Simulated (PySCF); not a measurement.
# C₅H₁₂OSi: runs on many settings, part 2 of 2

PySCF 2.14.0. Atoms count from 0.

### Step 5. Shielding tensors: HCTH407/def2-SVP

Job settings and geometry (Å):

```
{"job": {"kind": "nmr", "xc": "HCTH407", "basis": "def2-SVP", "pop": false}, "charge": 0, "multiplicity": 1}
C      2.380104     1.773933    -0.338719
C      1.499324     1.092851     0.369181
C      1.215085    -0.363014     0.185455
C     -0.231528    -0.583763    -0.286918
C     -0.484373    -2.045776    -0.644820
O     -1.101903    -0.204471     0.744725
Si    -2.447129     0.687031     0.710106
H      2.547613     2.826243    -0.184981
H      2.981566     1.303111    -1.099738
H      0.901814     1.582722     1.126014
H      1.898885    -0.793146    -0.547563
H      1.337775    -0.885457     1.137352
H     -0.409370     0.040741    -1.174108
H     -1.513645    -2.169861    -0.973228
H      0.183046    -2.363660    -1.441223
H     -0.322592    -2.670947     0.230105
H     -2.180345     2.034152     0.193835
H     -3.484147     0.087476    -0.137468
H     -2.779983     0.661085     2.124530
```

Level: GIAO HCTH407/def2-SVP NMR shielding, non-relativistic, gas phase.

Standard output:

```text
coarse grid: 15584 points
cycle   1  E = -561.9373782940  dE =  4.640e-01  |g| = 8.556e-01  |ddm| = 4.314e+00
cycle   2  E = -561.4175911425  dE =  5.198e-01  |g| = 1.770e+00  |ddm| = 3.442e+00
cycle   3  E = -562.0886335160  dE = -6.710e-01  |g| = 2.560e-01  |ddm| = 2.798e+00
cycle   4  E = -562.1029537445  dE = -1.432e-02  |g| = 9.010e-02  |ddm| = 3.675e-01
cycle   5  E = -562.1043869064  dE = -1.433e-03  |g| = 4.847e-02  |ddm| = 1.160e-01
cycle   6  E = -562.1049927769  dE = -6.059e-04  |g| = 1.371e-02  |ddm| = 5.649e-02
cycle   7  E = -562.1050454422  dE = -5.267e-05  |g| = 1.548e-03  |ddm| = 1.548e-02
cycle   8  E = -562.1050459931  dE = -5.509e-07  |g| = 5.597e-04  |ddm| = 2.411e-03
final grid: 143640 points
cycle   9  E = -562.1932626326  dE = -7.281e-05  |g| = 1.003e-02  |ddm| = 6.366e-02
cycle  10  E = -562.1932174883  dE =  4.514e-05  |g| = 1.813e-02  |ddm| = 2.608e-02
cycle  11  E = -562.1932839413  dE = -6.645e-05  |g| = 2.043e-03  |ddm| = 1.795e-02
cycle  12  E = -562.1932849940  dE = -1.053e-06  |g| = 2.604e-04  |ddm| = 2.894e-03
cycle  13  E = -562.1932850059  dE = -1.187e-08  |g| = 1.466e-04  |ddm| = 4.636e-04
cycle  14  E = -562.1932850107  dE = -4.753e-09  |g| = 6.496e-05  |ddm| = 2.017e-04
cycle  15  E = -562.1932850118  dE = -1.156e-09  |g| = 1.420e-05  |ddm| = 7.609e-05
cycle  16  E = -562.1932850119  dE = -4.843e-11  |g| = 3.976e-06  |ddm| = 1.774e-05
converged SCF energy = -562.1932850119

GIAO shielding tensors (ppm)
atom      isotropic    diamagn.    paramagn.     s11        s22        s33       span
  0 C       83.555     250.919    -167.364     -9.850     95.223    165.293    175.143
  1 C       59.032     252.303    -193.272    -49.605     56.304    170.397    220.002
  2 C      144.145     250.225    -106.080    127.614    143.184    161.638     34.024
  3 C      117.095     246.089    -128.994     93.402    111.447    146.436     53.034
  4 C      167.974     246.280     -78.306    149.541    163.726    190.656     41.116
  5 O      301.485     395.639     -94.153    262.682    311.578    330.196     67.514
  6 Si     450.165     882.094    -431.929    407.162    418.238    525.094    117.933
  7 H       26.770      30.054      -3.284     24.130     25.840     30.340      6.211
  8 H       26.739      32.670      -5.930     23.504     26.159     30.555      7.051
  9 H       25.460      33.849      -8.389     22.315     24.176     29.889      7.574
 10 H       29.883      33.850      -3.967     25.856     30.059     33.732      7.876
 11 H       29.472      31.866      -2.394     27.143     29.145     32.128      4.985
 12 H       28.154      35.380      -7.225     26.349     27.225     30.889      4.540
 13 H       30.420      30.434      -0.013     26.407     29.053     35.800      9.393
 14 H       30.817      30.666       0.150     26.768     28.959     36.724      9.956
 15 H       30.701      30.558       0.143     28.088     29.024     34.992      6.904
 16 H       26.781      31.518      -4.737     22.970     25.779     31.593      8.623
 17 H       26.712      30.358      -3.647     22.965     25.260     31.910      8.945
 18 H       26.934      30.386      -3.452     23.242     25.138     32.422      9.179
```

Run time: 27 s. Hardware: 1 thread of Arm Neoverse V2, shared host; peak memory 0.81 GiB.

Shifts follow as δ = σ(reference) − σ, with reference shieldings (ppm) from runs at the same level and on the same kind of geometry: 1H TMS 31.76, 13C TMS 192.1, 29Si TMS 395.9, 17O H2O 341.1. The references are single molecules in the gas phase, so shifts against H2O, NH3, PH3, H3PO4 or CFCl3 are not on the usual liquid scales and can be off by tens of ppm. Atoms listed in one row are averaged.

| atoms | environment | σ (ppm) | δ (ppm) |
| --- | --- | --- | --- |
| C1 | alkene CH | 59.0 | 133.1 |
| C0 | terminal =CH2 carbon | 83.6 | 108.6 |
| C3 | sp3 CH bonded to O | 117.1 | 75.0 |
| C2 | allylic sp3 CH2 | 144.1 | 48.0 |
| C4 | methyl carbon | 168.0 | 24.1 |
| H9 | hydrogen on an alkene CH | 25.46 | 6.30 |
| H8 | hydrogen on a terminal =CH2 carbon | 26.74 | 5.02 |
| H7 | hydrogen on a terminal =CH2 carbon | 26.77 | 4.99 |
| H16, H17, H18 | hydrogen on a silicon bonded to O | 26.81 | 4.95 |
| H12 | hydrogen on an sp3 CH bonded to O | 28.15 | 3.60 |
| H11 | hydrogen on an allylic sp3 CH2 | 29.47 | 2.28 |
| H10 | hydrogen on an allylic sp3 CH2 | 29.88 | 1.87 |
| H13, H14, H15 | hydrogen on a methyl carbon | 30.65 | 1.11 |
| O5 | oxygen bonded to C, Si | 301.5 | 39.6 |
| Si6 | silicon bonded to O, 3 H | 450.2 | -54.2 |

### Step 6. Shielding tensors: KT2/IGLO-II

Settings changed since step 5:

```diff
@@ -1,2 +1,2 @@
-{"job": {"kind": "nmr", "xc": "HCTH407", "basis": "def2-SVP", "pop": false}, "charge": 0, "multiplicity": 1}
+{"job": {"kind": "nmr", "xc": "KT2", "basis": "IGLO-II", "pop": true, "scf": {"guess": "atom"}}, "charge": 0, "multiplicity": 1}
 C      2.380104     1.773933    -0.338719
```

With the program's defaults for keys left out, this is: GIAO KT2/IGLO-II NMR shielding, non-relativistic, gas phase.

Standard output:

```text
final grid: 143640 points
cycle   1  E = -568.9712795817  dE =  1.730e+00  |g| = 1.693e+00  |ddm| = 3.497e+00
cycle   2  E = -567.0539362437  dE =  1.917e+00  |g| = 3.223e+00  |ddm| = 5.754e+00
cycle   3  E = -569.5214685491  dE = -2.468e+00  |g| = 7.553e-01  |ddm| = 5.358e+00
cycle   4  E = -569.6330873491  dE = -1.116e-01  |g| = 2.629e-01  |ddm| = 7.849e-01
cycle   5  E = -569.6452620483  dE = -1.217e-02  |g| = 1.126e-01  |ddm| = 2.446e-01
cycle   6  E = -569.6478921186  dE = -2.630e-03  |g| = 4.953e-02  |ddm| = 1.038e-01
cycle   7  E = -569.6485582480  dE = -6.661e-04  |g| = 1.189e-02  |ddm| = 4.265e-02
cycle   8  E = -569.6485852938  dE = -2.705e-05  |g| = 3.443e-03  |ddm| = 1.076e-02
cycle   9  E = -569.6485880477  dE = -2.754e-06  |g| = 8.294e-04  |ddm| = 3.229e-03
cycle  10  E = -569.6485882045  dE = -1.568e-07  |g| = 2.382e-04  |ddm| = 9.736e-04
cycle  11  E = -569.6485882179  dE = -1.342e-08  |g| = 7.331e-05  |ddm| = 2.688e-04
cycle  12  E = -569.6485882192  dE = -1.274e-09  |g| = 1.802e-05  |ddm| = 6.505e-05
cycle  13  E = -569.6485882193  dE = -7.299e-11  |g| = 3.478e-06  |ddm| = 1.812e-05
converged SCF energy = -569.6485882193

GIAO shielding tensors (ppm)
atom      isotropic    diamagn.    paramagn.     s11        s22        s33       span
  0 C       81.569     255.571    -174.002    -13.290     97.679    160.319    173.610
  1 C       56.048     258.877    -202.828    -54.851     56.473    166.524    221.375
  2 C      140.559     249.525    -108.966    122.910    138.705    160.063     37.153
  3 C      111.762     246.903    -135.141     88.400    105.977    140.908     52.509
  4 C      166.019     247.976     -81.958    145.418    160.883    191.755     46.337
  5 O      288.818     398.477    -109.659    244.832    300.491    321.131     76.300
  6 Si     406.176     888.131    -481.955    355.514    369.226    493.789    138.275
  7 H       27.103      30.344      -3.241     24.307     26.086     30.915      6.608
  8 H       27.049      31.969      -4.920     23.956     26.416     30.777      6.821
  9 H       25.671      32.944      -7.274     23.135     24.348     29.529      6.394
 10 H       30.137      33.432      -3.296     26.076     30.508     33.826      7.749
 11 H       29.723      31.808      -2.085     27.161     29.779     32.229      5.068
 12 H       28.370      33.615      -5.245     27.000     27.232     30.878      3.877
 13 H       30.759      30.826      -0.068     26.697     29.392     36.186      9.489
 14 H       31.134      30.909       0.225     26.980     29.356     37.066     10.086
 15 H       31.068      30.852       0.216     28.436     29.465     35.304      6.868
 16 H       26.551      30.918      -4.367     22.933     25.445     31.276      8.343
 17 H       26.492      30.218      -3.726     22.909     24.952     31.614      8.705
 18 H       26.657      30.053      -3.396     23.194     24.780     31.996      8.802
```

Run time: 43 s. Hardware: 1 thread of Arm Neoverse V2, shared host; peak memory 0.91 GiB.

In short: δ C1 134.9, C0 109.4, C3 79.2, C2 50.4, H9 6.45, H16 5.56 ppm (means over like atoms).

### Step 7. Comparing the runs: NMR shifts

Shifts (ppm) of some atoms, chosen among heavy atoms and hydrogens apart, means over like atoms, with basis size and wall time:

| run | C1 | C3 | C2 | H9 | H16 | O5 | Si6 | functions | time |
| --- | --- | --- | --- | --- | --- | --- | --- | --- | --- |
| HCTH407/def2-SVP | 133.1 | 75.0 | 48.0 | 6.30 | 4.95 | 39.6 | -54.2 | 162 | 27 s |
| KT2/IGLO-II | 134.9 | 79.2 | 50.4 | 6.45 | 5.56 | 46.3 | -42.5 | 239 | 43 s |

### Step 8. Summary of results

What follows sums up all 2 parts.

| quantity | value |
| --- | --- |
| lowest singlet (LC-wPBE/def2-SVPD) | 7.54 eV (164 nm), f = 0.005 |
| brightest single state of those computed | state 2, 8.02 eV, f = 0.466 |
| potential on the surface of density 0.002 e/bohr³, 1st and 99th percentile | -1.00 V and 1.02 V |
| largest coupling of the table (PBE0/def2-SVP) | 1J(C,H) C0–H7, 216.4 Hz |
| 13C shifts against TMS (HCTH407/def2-SVP) | 133.1, 108.6, 75.0, 48.0, 24.1 ppm |
| 1H shifts against TMS (HCTH407/def2-SVP, means over atoms taken as alike) | 6.30, 5.02, 4.99, 4.95, 3.60, 2.28, 1.87, 1.11 ppm |
| 17O shifts against H2O (HCTH407/def2-SVP) | 39.6 ppm |
| 29Si shifts against TMS (HCTH407/def2-SVP) | -54.2 ppm |
| range of the shift of Si6 | -54.2 to -42.5 ppm |
| property runs in this session | 5, of which 1 failed and 0 gave unsound results |

**Reading.** Single values in the summary come from the first sound run of each kind (LC-wPBE/def2-SVPD; HCTH407/def2-SVP; PBE0/def2-SVP), which need not be the best level. The lowest singlet, at 7.54 eV, is HOMO−1→LUMO 0.36, HOMO→LUMO 0.22 and is weak; of the 12 states computed, the strongest absorption comes from state 2 at 8.02 eV. Of the pairs tabulated at PBE0/def2-SVP, C0–H7 couples most strongly (216.4 Hz; Fermi contact 215.7 Hz). Couplings across rotatable bonds belong to this one conformer; where others are populated, the observed values are averages. At HCTH407/def2-SVP: The widest tensor belongs to C1: span 220 ppm, with a paramagnetic part of -193 ppm. Across the 2 runs the shift of Si6 moves most, between -54.2 (HCTH407/def2-SVP) and -42.5 ppm (KT2/IGLO-II). Couplings from bases without tight functions are rough.
